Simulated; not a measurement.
# KZnH: what a guessed cell relaxes into

Aim: relax a trial structure of KZnH and see where it ends.

Computed with an electronic-structure code (DFT PBE, scalar-relativistic, plane waves, PAW, unless a step's input says otherwise).

### Step 1. Starting point

It takes space group P4/nmm (No. 129, tetragonal). Conventional cell: a = 3.830 Å, b = 3.830 Å, c = 6.800 Å, α = 90.00°, β = 90.00°, γ = 90.00°. K (site symmetry 4mm) has 4 H at 2.22 Å as nearest neighbours. Around Zn (site symmetry 4mm) lie 5 K at 3.03 to 3.20 Å and 4 H at 3.13 Å and 4 Zn at 3.27 Å. Around H (site symmetry -4m2) lie 4 K at 2.22 Å and 4 Zn at 3.13 Å.

Structure file:

```xyz
6
Lattice="3.8301 0.0000 0.0000 0.0000 3.8301 0.0000 0.0000 0.0000 6.7999" Properties=species:S:1:pos:R:3 pbc="T T T"
K     0.0000    1.9150    1.1152
K     1.9150    0.0000    5.6847
Zn    0.0000    1.9150    4.3180
Zn    1.9150    0.0000    2.4820
H     0.0000    0.0000    0.0000
H     1.9150    1.9150    0.0000
```

The cell is invented: species swapped into a database cell of LaBrO (P4/nmm, No. 129), with K on the La sites, Zn on the Br sites and H on the O sites. The dimensions are guesses.

### Step 2. Probe: one point on a coarse mesh

Contents of input.yaml:

```yaml
crystal:
  lattice:
    - [3.8300967, 0.0, 0.0]
    - [0.0, 3.8300967, 0.0]
    - [0.0, 0.0, 6.79992341]
  atoms:
    - { symbol: K, position: [0.0, 0.5, 0.164] }
    - { symbol: K, position: [0.5, 0.0, 0.836] }
    - { symbol: Zn, position: [0.0, 0.5, 0.63499999] }
    - { symbol: Zn, position: [0.5, 0.0, 0.36500001] }
    - { symbol: H, position: [0.0, 0.0, 0.0] }
    - { symbol: H, position: [0.5, 0.5, 0.0] }
basis:
  ecutwfc: 420
kpoints:
  mp_grid: { grid: [4, 4, 4] }
hamiltonian:
  xc: pbe
scf:
  occupations: { method: gaussian, width: 0.1 }
  lower_state_search: "off"
output:
  forces: true
  stress: true
  eigenvalues: true
```

On the command line:

```sh
dft run input.yaml --threads 1 --pin off --max-ram 2048MiB --backend cpu --events-out ev --progress --plain --runs-dir out
```

Output, cut to the lines that bear on the results:

```text
Warning: RAYON_NUM_THREADS=1 ignored (pool sized by the plan → 1); use --threads N
[...]
Pseudopotentials: kind: paw
Pseudopotential: K, paw, valence charge 9, recommended cutoff 420 eV (normal), K.paw
Pseudopotential: Zn, paw, valence charge 12, recommended cutoff 420 eV (normal), Zn.paw
Pseudopotential: H, paw, valence charge 1, recommended cutoff 420 eV (normal), H.paw
Functional definition: PBE
[...]
Crystal: 6 atoms, lattice volume = 99.752 Å³
Basis set: ecut = 420 eV, 1951 PW (Γ), exchange–correlation on 54×54×96 points (8 copies of the dense FFT grid, shifted against one another)
Bands: 28, of which v1, the nominal top of the filled ones, is band 22 counted from 1 (21 counted from 0)
Symmetry: 16 space group operations
[...]
SCF converged after 10 iterations
Free energy (F): -9741.618346 eV
[...]
E sigma→0 (E₀):  -9741.614259 eV
Entropy (-TS):   -0.008175 eV (-1.362 meV/atom)
Fermi energy:    5.961674 eV
[...]
--- Forces (eV/Å), atoms counted from 1 ---
  atom   1  K      0.00000000     0.00000000     0.56100061
  atom   2  K      0.00000000     0.00000000    -0.56100061
  atom   3  Zn     0.00000000     0.00000000    -0.42038718
  atom   4  Zn     0.00000000     0.00000000     0.42038718
  atom   5  H     -0.00000000     0.00000000     0.00000000
  atom   6  H     -0.00000000     0.00000000     0.00000000
[...]
--- Stress (GPa, compression-positive) ---
       16.691573       0.000000       0.000000
        0.000000      16.691573       0.000000
        0.000000       0.000000       8.344955
  P = ⅓ Tr σ = 13.9094 GPa (139.094 kbar)
--- Band table (eV; the first three rows and the last of 18) ---
[... band rows left out ...]
[...]
```

Wall time 4.4 s (1 thread of Intel Xeon Platinum 8375C at 2.90GHz (Ice Lake), shared host); peak memory 0.39 GiB.

The probe gives pressure 13.9 GPa, largest force 0.56 eV/Å, gap on this mesh none (metal). A guess like this is first relaxed loosely on the coarse mesh.

(Part 1 of 3 ends here.)
